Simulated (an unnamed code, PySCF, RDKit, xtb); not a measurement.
# Which structure has the formula CH2GeTeZn?, part 2 of 2

Task: start from the formula CH2GeTeZn, draw up candidate structures, narrow them down in stages, and characterise the one that lies lowest at 298.15 K.

xtb, the unnamed code and PySCF; isolated molecules. Earlier steps stand in the parts before.

**11. c415a at CCSD(T)/def2-SVP**

Contents of input.yaml:

```yaml
crystal:
  periodic: [false, false, false]
  atoms:
    - {symbol: C, position_ang: [-1.616404, -1.956753, 1.901434]}
    - {symbol: Ge, position_ang: [0.057437, -2.948885, 2.398331]}
    - {symbol: Te, position_ang: [-0.382071, -0.482362, 2.951861]}
    - {symbol: Zn, position_ang: [1.280266, -2.517890, 0.066778]}
    - {symbol: H, position_ang: [-2.522152, -2.212550, 2.464455]}
    - {symbol: H, position_ang: [-1.832548, -1.678556, 0.863752]}
basis:
  gaussian: {orbitals: def2-SVP}
correlation: {method: ccsd_t, frozen_orbitals: {Zn: 5, Ge: 9, H: 0, Te: 4, C: 1}}
```

Command:

```sh
$ dft run input.yaml --threads 2 --pin off --max-ram 4350MiB --events-out events.jsonl --progress --plain --runs-dir runs
```

Log (excerpt; [...] marks lines left out):

```text
Warning: RAYON_NUM_THREADS=2 ignored (pool sized by the plan → 2); use --threads N
Functional definition: HF
  name "HF"
[...]
1196 factors; integrals over basis functions are off by at most 9.4e-4 eV
[...]
mean field -113162.29727865 eV, -4158.6377208304 hartree, gradient 1.9e-6 eV, S^2 0.000000; 1 other end points of the search recorded, 0 dependent functions left out; unrestricted orbitals would lower it
19 core orbitals not correlated, not the lowest: weight in the atoms' cores, before any rotation towards them, 1.000 or more for the frozen orbitals, at most 0.000 for the correlated occupied ones
reference -113162.29727865 eV, -4158.6377208304 hartree; 28, 28 occupied and 66, 66 virtual orbitals, 1196 factors
second order -22.84585191 eV of doubles, -0.00000000 eV of singles
cycle   1  -21.70118969 eV  change     1.1e0 eV  update   1.4e-1
[...]
cycle  11  -22.60891852 eV  change    3.1e-5 eV  update   4.3e-5
perturbative correction -0.89163156 eV, -0.0327668556 hartree
Total energy: -113185.79782874 eV, -4159.5013501168 hartree
```

Run time: 52 s. Hardware: 2 threads of Intel Xeon at 2.50GHz (Skylake/Cascade Lake), shared host; peak memory 0.64 GiB.

For c525a, c415a, c471a the log finds that unrestricted Hartree-Fock orbitals lie lower, a sign to watch the closed-shell reference there.

**12. Putting it together**

Energies in kcal/mol from c525a; G adds the thermal terms to the CCSD(T)/def2-SVP + MP2/def2-TZVPP - MP2/def2-SVP energy. The columns left of the relaxed level are at the tight-binding geometries.

```csv
label,SMILES,spin,GFN2-xTB,HF/STO-3G,r2SCAN-D4/def2-SVP,PBE0-D3(BJ)/def2-SVP,HF/def2-SVP,MP2/def2-SVP,CCSD(T)/def2-SVP + MP2/def2-TZVPP - MP2/def2-SVP,G,share at equilibrium,T1
c525a,[CH2]1[Zn][Te][Ge]1 ‡,singlet,0.0,0.0,0.0,0.0,0.0,0.0,0.0,0.0,100.0 %,0.018
c415a,[Zn][Ge]1[CH2][Te]1 ‡,singlet,-8.4,56.3,19.0,17.1,20.1,20.2,11.1,10.3,< 0.1 %,0.014
c471a,[CH2]1[Zn][Ge][Te]1 ‡,singlet,18.2,41.5,24.0,20.2,24.2,22.2,18.1,18.7,< 0.1 %,0.017
```

‡ marks the bonded skeleton alone, with all bonds drawn single: no Lewis structure was assigned that passes a check against the bond lengths.

Lowest found: c525a, `[CH2]1[Zn][Te][Ge]1` ‡, a singlet of point group Cs. Bond lengths: C1–Ge2 2.041 Å, Ge2–Te3 2.597 Å, C1–Zn4 1.959 Å, Te3–Zn4 2.516 Å, C1–H5 1.104 Å, C1–H6 1.104 Å. Angles: C1–Ge2–Te3 98.4°, Ge2–C1–Zn4 90.6°, Ge2–Te3–Zn4 67.6°, C1–Zn4–Te3 103.4°, Ge2–C1–H5 110.0°, Ge2–C1–H6 110.0°, Zn4–C1–H5 118.4°, Zn4–C1–H6 118.5°, H5–C1–H6 107.8°.

```xyz
6

C    -1.1167   -1.3422    2.2638
Ge   -0.7878   -1.6354    0.2708
Te    0.1225   -4.0644    0.3912
Zn   -0.4735   -3.1501    2.6578
H    -0.5223   -0.4833    2.6221
H    -2.1820   -1.1121    2.4411
```

‡ marks the bonded skeleton alone, with all bonds drawn single: no Lewis structure was assigned that passes a check against the bond lengths.

**13. Density, orbitals and dipole (PBE0/def2-TZVPD)**

Contents of input.yaml:

```yaml
crystal:
  periodic: [false, false, false]
  atoms:
    - symbol: C
      position_ang: [-1.116697, -1.342228, 2.263778]
    - symbol: Ge
      position_ang: [-0.787813, -1.635370, 0.270827]
    - symbol: Te
      position_ang: [0.122490, -4.064450, 0.391229]
    - symbol: Zn
      position_ang: [-0.473542, -3.150072, 2.657756]
    - symbol: H
      position_ang: [-0.522337, -0.483326, 2.622111]
    - symbol: H
      position_ang: [-2.182014, -1.112121, 2.441127]
basis:
  gaussian: {orbitals: def2-TZVPD}
magnetization: {spin_polarized: false}
hamiltonian: {xc: {name: PBE0}}
output: {forces: true, orbitals: {seedname: orbitals}}
```

Command:

```sh
$ dft run input.yaml --threads 2 --pin off --max-ram 4350MiB --events-out events.jsonl --progress --plain --runs-dir runs
```

Log (excerpt; [...] marks lines left out):

```text
Warning: RAYON_NUM_THREADS=2 ignored (pool sized by the plan → 2); use --threads N
Functional definition: PBE0
  name "PBE0"
[...]
1716 factors; their error is unknown
[...]
mean field -113287.24016552 eV, -4163.2292872336 hartree, gradient 5.9e-5 eV, S^2 0.000000; 0 other end points of the search recorded, 0 dependent functions left out
[...]
reference -113287.24020047 eV, -4163.2292885178 hartree; 47, 47 occupied and 172, 172 virtual orbitals, 1716 factors
Total energy: -113287.24020047 eV, -4163.2292885178 hartree
Atom 0 at    -1.116697    -1.342228     2.263778 Å, force    -0.134813     0.322772     0.117562 eV/Å
Atom 1 at    -0.787813    -1.635370     0.270827 Å, force     0.021062    -0.073178     0.062621 eV/Å
Atom 2 at     0.122490    -4.064450     0.391229 Å, force    -0.022996     0.055217     0.016985 eV/Å
Atom 3 at    -0.473542    -3.150072     2.657756 Å, force     0.000872     0.014406    -0.057209 eV/Å
Atom 4 at    -0.522337    -0.483326     2.622111 Å, force    -0.168875    -0.249303    -0.095795 eV/Å
Atom 5 at    -2.182014    -1.112121     2.441127 Å, force     0.304750    -0.069915    -0.044165 eV/Å
Dipole moment:    -0.092617     0.122873     0.418611 e Å
```

Run time: 23 s. Hardware: 2 threads of Intel Xeon at 2.50GHz (Skylake/Cascade Lake), shared host; peak memory 0.89 GiB.

**14. Frequencies after a tight-binding relaxation (GFN2-xTB)**

Contents of start.xyz:

```xyz
6
c525a
C     -1.116697    -1.342228     2.263778
Ge    -0.787813    -1.635370     0.270827
Te     0.122490    -4.064450     0.391229
Zn    -0.473542    -3.150072     2.657756
H     -0.522337    -0.483326     2.622111
H     -2.182014    -1.112121     2.441127
```

Command:

```sh
$ xtb start.xyz --gfn 2 --ohess tight
```

Log (excerpt; [...] marks lines left out):

```text
* xtb version 6.7.1
[...]
          :  # basis functions                  30          :
[...]
          :  # electrons                        18          :
[...]
          :  Hamiltonian                  GFN2-xTB          :
[...]
          :  net charge                          0          :
          :  unpaired electrons                  0          :
[...]
   *** convergence criteria satisfied after 28 iterations ***
[...]
   *** GEOMETRY OPTIMIZATION CONVERGED AFTER 11 ITERATIONS ***
[...]
   *** convergence criteria satisfied after 3 iterations ***
[...]
         ::                     SUMMARY                     ::
         :::::::::::::::::::::::::::::::::::::::::::::::::::::
         :: total energy              -8.726013223505 Eh    ::
         :: gradient norm              0.000010124447 Eh/a0 ::
         :: HOMO-LUMO gap              2.002890285491 eV    ::
         ::.................................................::
         :: SCC energy                -8.769643213237 Eh    ::
         :: -> isotropic ES            0.019112783345 Eh    ::
         :: -> anisotropic ES         -0.001273859341 Eh    ::
         :: -> anisotropic XC         -0.003892740390 Eh    ::
         :: -> dispersion             -0.005462524038 Eh    ::
         :: repulsion energy           0.043629989732 Eh    ::
         :: add. restraining           0.000000000000 Eh    ::
         :: total charge               0.000000000000 e     ::
         :::::::::::::::::::::::::::::::::::::::::::::::::::::
[...]
         9        2.0000           -0.3223553              -8.7717 (HOMO)
        10                         -0.2487512              -6.7689 (LUMO)
[...]
     #   Z          covCN         q      C6AA      α(0)
     1   6 C        3.535    -0.253    27.058     7.635
     2  32 Ge       2.082     0.175   250.001    32.908
     3  52 Te       1.821    -0.079   427.857    38.233
     4  30 Zn       1.996     0.148   123.597    21.717
     5   1 H        0.924     0.004     2.986     2.703
     6   1 H        0.924     0.004     2.987     2.703
[...]
          | TOTAL ENERGY               -8.726013223350 Eh   |
          | TOTAL ENTHALPY             -8.694144717653 Eh   |
          | TOTAL FREE ENERGY          -8.735340249404 Eh   |
          | GRADIENT NORM               0.000010108476 Eh/α |
[...]
```

**15. Electronic excitations (TD-CAM-B3LYP/def2-SVPD)**

An in-house driver calls PySCF's response routines at TD-CAM-B3LYP/def2-SVPD; it has no typed input.

Log:

```text
coarse grid: 33008 points
cycle   1  E = -4161.0545397542  dE = -2.641e+01  |g| = 2.993e+00  |ddm| = 1.048e+01
cycle   2  E = -4155.4864863698  dE =  5.568e+00  |g| = 3.911e+00  |ddm| = 2.490e+01
cycle   3  E = -4162.3560516504  dE = -6.870e+00  |g| = 1.514e+00  |ddm| = 2.323e+01
cycle   4  E = -4163.2088931878  dE = -8.528e-01  |g| = 8.644e-01  |ddm| = 3.273e+00
cycle   5  E = -4163.3855987186  dE = -1.767e-01  |g| = 2.517e-01  |ddm| = 1.103e+00
cycle   6  E = -4163.4040763253  dE = -1.848e-02  |g| = 9.355e-02  |ddm| = 3.968e-01
cycle   7  E = -4163.4056376801  dE = -1.561e-03  |g| = 4.222e-02  |ddm| = 1.441e-01
cycle   8  E = -4163.4060242733  dE = -3.866e-04  |g| = 6.730e-03  |ddm| = 5.982e-02
cycle   9  E = -4163.4060518570  dE = -2.758e-05  |g| = 4.446e-03  |ddm| = 1.932e-02
cycle  10  E = -4163.4060635282  dE = -1.167e-05  |g| = 1.586e-03  |ddm| = 1.019e-02
cycle  11  E = -4163.4060660163  dE = -2.488e-06  |g| = 5.846e-04  |ddm| = 6.039e-03
final grid: 62072 points
cycle  12  E = -4163.4060855189  dE = -3.219e-07  |g| = 5.269e-04  |ddm| = 2.178e-03
cycle  13  E = -4163.4060855353  dE = -1.642e-08  |g| = 6.501e-04  |ddm| = 1.479e-03
cycle  14  E = -4163.4060856388  dE = -1.035e-07  |g| = 9.374e-05  |ddm| = 7.290e-04
cycle  15  E = -4163.4060856469  dE = -8.072e-09  |g| = 6.426e-05  |ddm| = 2.873e-04
cycle  16  E = -4163.4060856517  dE = -4.787e-09  |g| = 1.181e-05  |ddm| = 3.045e-04
cycle  17  E = -4163.4060856517  dE = -5.184e-11  |g| = 4.318e-06  |ddm| = 3.917e-05
converged SCF energy = -4163.4060856517

Static polarisability (au): isotropic 122.661, principal 83.544 136.478 147.960

Singlet excitations
state   eV       nm        f      main configurations
  1   2.4280    510.6   0.00389   H->L 0.99
  2   3.2203    385.0   0.02162   H->L+1 0.71, H-2->L+1 0.19
  3   3.3316    372.1   0.00195   H-1->L+1 0.87, H-2->L 0.10
  4   3.4855    355.7   0.00303   H-2->L 0.89, H-1->L+1 0.10
  5   3.5596    348.3   0.04116   H-1->L 0.78, H->L+1 0.10
  6   3.9710    312.2   0.09530   H-2->L+1 0.71, H->L+1 0.14
  7   4.0759    304.2   0.00023   H-3->L 0.98
  8   4.7859    259.1   0.03907   H-3->L+1 0.59, H->L+3 0.35

Triplet excitations (Tamm-Dancoff, eV): 1.7344 2.3991 2.6229
```

The roots found:

```csv
excited state,energy (eV),strength
1,2.428,0.0039
2,3.220,0.0216
3,3.332,0.0019
4,3.486,0.0030
5,3.560,0.0412
6,3.971,0.0953
7,4.076,0.0002
8,4.786,0.0391
```

**16. The cation at the same geometry (PBE0/def2-TZVPD)**

Contents of input.yaml:

```yaml
basis:
  gaussian:
    orbitals: def2-TZVPD
crystal:
  periodic: [false, false, false]
  atoms:
    - {symbol: C, position_ang: [-1.116697, -1.342228, 2.263778]}
    - {symbol: Ge, position_ang: [-0.787813, -1.635370, 0.270827]}
    - {symbol: Te, position_ang: [0.122490, -4.064450, 0.391229]}
    - {symbol: Zn, position_ang: [-0.473542, -3.150072, 2.657756]}
    - {symbol: H, position_ang: [-0.522337, -0.483326, 2.622111]}
    - {symbol: H, position_ang: [-2.182014, -1.112121, 2.441127]}
total_charge: 1
magnetization:
  spin_polarized: true
  initial_magnetization: 1
hamiltonian:
  xc: pbe0
```

Command:

```sh
$ dft run input.yaml --threads 2 --pin off --max-ram 4350MiB --events-out events.jsonl --progress --plain --runs-dir runs
```

Log:

```text
Warning: RAYON_NUM_THREADS=2 ignored (pool sized by the plan → 2); use --threads N
Functional definition: PBE0
  name "PBE0"
  parameter a = 0.25
  parameter kappa = 0.804
  parameter beta = 0.06672455060314922
  exchange = (1 - a)*pbe_x(kappa = kappa, mu = beta*pi^2/3) + a*exact_x
  correlation = pbe_c(beta = beta)
1716 factors; their error is unknown
mean field evaluation 1: about -113261.9300 eV, gradient 6.2e1 eV
mean field evaluation 2: about -113189.4476 eV, gradient 1.1e2 eV
mean field evaluation 4: about -113274.9360 eV, gradient 2.6e1 eV
mean field evaluation 8: about -113279.0059 eV, gradient 7.5e-1 eV
mean field evaluation 16: about -113279.4854 eV, gradient 1.6e-2 eV
mean field evaluation 32: about -113278.8266 eV, gradient 5.5e0 eV
mean field -113279.48542956 eV, -4162.9443059432 hartree, gradient 2.6e-5 eV, S^2 0.758489; 4 other end points of the search recorded, 0 dependent functions left out
reference -113279.48546247 eV, -4162.9443071529 hartree; 47, 46 occupied and 172, 173 virtual orbitals, 1716 factors
Total energy: -113279.48546247 eV, -4162.9443071529 hartree
```

It took 67 s on 2 threads of Intel Xeon at 2.50GHz (Skylake/Cascade Lake), shared host; peak memory 1.1 GiB.

Difference from the parent: 7.75 eV.

**17. The anion at the same geometry (PBE0/def2-TZVPD)**

input.yaml: that of step 16 with these lines changed.

```diff
@@ -1,4 +1 @@
-basis:
-  gaussian:
-    orbitals: def2-TZVPD
 crystal:
@@ -12,7 +9,7 @@
     - {symbol: H, position_ang: [-2.182014, -1.112121, 2.441127]}
-total_charge: 1
-magnetization:
-  spin_polarized: true
-  initial_magnetization: 1
-hamiltonian:
-  xc: pbe0
+basis:
+  gaussian: {orbitals: def2-TZVPD}
+total_charge: -1
+magnetization: {spin_polarized: true, initial_magnetization: 1}
+hamiltonian: {xc: {name: PBE0}}
+scf: {lower_state_search: off}
```

Command:

```sh
$ dft run input.yaml --threads 2 --pin off --max-ram 4350MiB --events-out events.jsonl --progress --plain --runs-dir runs
```

Log (excerpt; [...] marks lines left out):

```text
Warning: RAYON_NUM_THREADS=2 ignored (pool sized by the plan → 2); use --threads N
Functional definition: PBE0
  name "PBE0"
[...]
1716 factors; their error is unknown
[...]
mean field -113288.21130086 eV, -4163.2649757990 hartree, gradient 5.6e-6 eV, S^2 0.760583; 0 other end points of the search recorded, 0 dependent functions left out
reference -113288.21134425 eV, -4163.2649773935 hartree; 48, 47 occupied and 171, 172 virtual orbitals, 1716 factors
Total energy: -113288.21134425 eV, -4163.2649773935 hartree
Checks for a lower state left out: stability, starts, cluster_reference, orbital_swaps, neighbouring_geometries, increment
```

Wall time 44 s (2 threads of Intel Xeon at 2.50GHz (Skylake/Cascade Lake), shared host); peak memory 1.2 GiB.

Parent less the species with the added electron: 0.97 eV.

**18. The triplet at the same geometry (PBE0/def2-TZVPD)**

Contents of input.yaml:

```yaml
crystal:
  periodic: [false, false, false]
  atoms:
    - symbol: C
      position_ang: [-1.116697, -1.342228, 2.263778]
    - symbol: Ge
      position_ang: [-0.787813, -1.635370, 0.270827]
    - symbol: Te
      position_ang: [0.122490, -4.064450, 0.391229]
    - symbol: Zn
      position_ang: [-0.473542, -3.150072, 2.657756]
    - symbol: H
      position_ang: [-0.522337, -0.483326, 2.622111]
    - symbol: H
      position_ang: [-2.182014, -1.112121, 2.441127]
basis:
  gaussian:
    orbitals: def2-TZVPD
magnetization:
  spin_polarized: true
  initial_magnetization: 2
hamiltonian:
  xc: pbe0
```

Command:

```sh
$ dft run input.yaml --threads 2 --pin off --max-ram 4350MiB --events-out events.jsonl --progress --plain --runs-dir runs
```

Log:

```text
Warning: RAYON_NUM_THREADS=2 ignored (pool sized by the plan → 2); use --threads N
Functional definition: PBE0
  name "PBE0"
  parameter a = 0.25
  parameter kappa = 0.804
  parameter beta = 0.06672455060314922
  exchange = (1 - a)*pbe_x(kappa = kappa, mu = beta*pi^2/3) + a*exact_x
  correlation = pbe_c(beta = beta)
1716 factors; their error is unknown
mean field evaluation 1: about -113274.9832 eV, gradient 4.9e1 eV
mean field evaluation 2: about -113237.0134 eV, gradient 9.1e1 eV
mean field evaluation 4: about -113284.0542 eV, gradient 1.4e1 eV
mean field evaluation 8: about -113285.0480 eV, gradient 2.8e-1 eV
mean field evaluation 16: about -113285.5240 eV, gradient 5.2e-3 eV
mean field evaluation 32: about -113285.3947 eV, gradient 8.3e-1 eV
mean field -113285.52396136 eV, -4163.1662178939 hartree, gradient 1.9e-5 eV, S^2 2.008147; 5 other end points of the search recorded, 0 dependent functions left out
reference -113285.52399961 eV, -4163.1662192997 hartree; 48, 46 occupied and 171, 173 virtual orbitals, 1716 factors
Total energy: -113285.52399961 eV, -4163.1662192997 hartree
```

Wall time 69 s (2 threads of Intel Xeon at 2.50GHz (Skylake/Cascade Lake), shared host); peak memory 1.2 GiB.

It lies 1.72 eV above the singlet.

**19. Summary of results**

The summary covers parts 1 to 2.

| quantity | value |
| --- | --- |
| lowest structure found | [CH2]1[Zn][Te][Ge]1 ‡, singlet, Cs |
| next finalist | [Zn][Ge]1[CH2][Te]1 ‡, singlet, 10.3 kcal/mol higher in G |
| share at equilibrium, among the finalists | 100.0 % |
| funnel | 110 starts, 73 minima at GFN2-xTB, 16 screening runs, 3 relaxed, 3 ranked |
| harmonic wavenumbers, lowest and highest (PBE0-D3(BJ)/def2-SVP) | 74 and 3147 cm⁻¹ |
| rotational constants, same geometry | 0.06063, 0.04332, 0.02539 cm⁻¹ |
| dipole moment (PBE0/def2-TZVPD) | 2.14 D |
| HOMO energy (PBE0/def2-TZVPD) | -6.07 eV |
| LUMO energy (PBE0/def2-TZVPD) | -2.46 eV |
| HOMO–LUMO gap (PBE0/def2-TZVPD) | 3.62 eV |
| lowest excitation (TD-CAM-B3LYP/def2-SVPD) | 2.43 eV (f = 0.004) |
| strongest of the states computed, same level | 3.97 eV (f = 0.095) |
| lowest triplet excitation, same level, Tamm-Dancoff | 1.73 eV |
| vertical ionisation energy | 7.75 eV |
| vertical electron affinity | 0.97 eV |
| vertical triplet less singlet | +1.72 eV |

`[CH2]1[Zn][Te][Ge]1` ‡ comes out lowest. The margin of 10.3 kcal/mol over the next finalist is beyond the usual error of the last level; it says nothing of structures that weren't ranked. HF/STO-3G, r2SCAN-D4/def2-SVP, PBE0-D3(BJ)/def2-SVP, HF/def2-SVP and MP2/def2-SVP already put its bonding pattern lowest among the structures in one piece; GFN2-xTB favours the singlet [Zn][Ge]1[CH2][Te]1 ‡. Spin-orbit coupling, which matters for elements this heavy, is left out. One minimum inside the window was never screened. The search is not exhaustive (a finite list of starts, one conformer a finalist), so a lower isomer can't be ruled out. Patterns outside the rules of the enumeration were met only by chance.

‡ marks the bonded skeleton alone, with all bonds drawn single: no Lewis structure was assigned that passes a check against the bond lengths.
